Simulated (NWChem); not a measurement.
Molecule: bromotrifluoromethane (CBrF3); SMILES FC(F)(F)Br

Program: NWChem. Pople sets run with spherical d functions. Structure relaxed at the PBE0/def2-SVP level. Computed dipoles belong to the equilibrium geometry; the measured one is vibrationally averaged.

Measured dipole moment: 0.64 D (NIST CCCBDB, as tabulated in the package chemicals).

### Question
Which of these levels lies farthest from the measured value, and how do the others fare: B3LYP/def2-SVPD; B3LYP/def2-SVP; B3LYP/aug-cc-pVTZ; B3LYP/STO-3G; B3LYP/3-21G; B3LYP/6-31G*; B3LYP/def2-TZVP?

### Answer
B3LYP/6-31G*.
```csv
level,dipole moment (D),computed − measured
B3LYP/STO-3G,1.01,+0.37
B3LYP/3-21G,0.21,-0.43
B3LYP/6-31G*,0.04,-0.60
B3LYP/def2-SVP,0.33,-0.31
B3LYP/def2-SVPD,0.47,-0.17
B3LYP/def2-TZVP,0.36,-0.28
B3LYP/aug-cc-pVTZ,0.41,-0.23
```
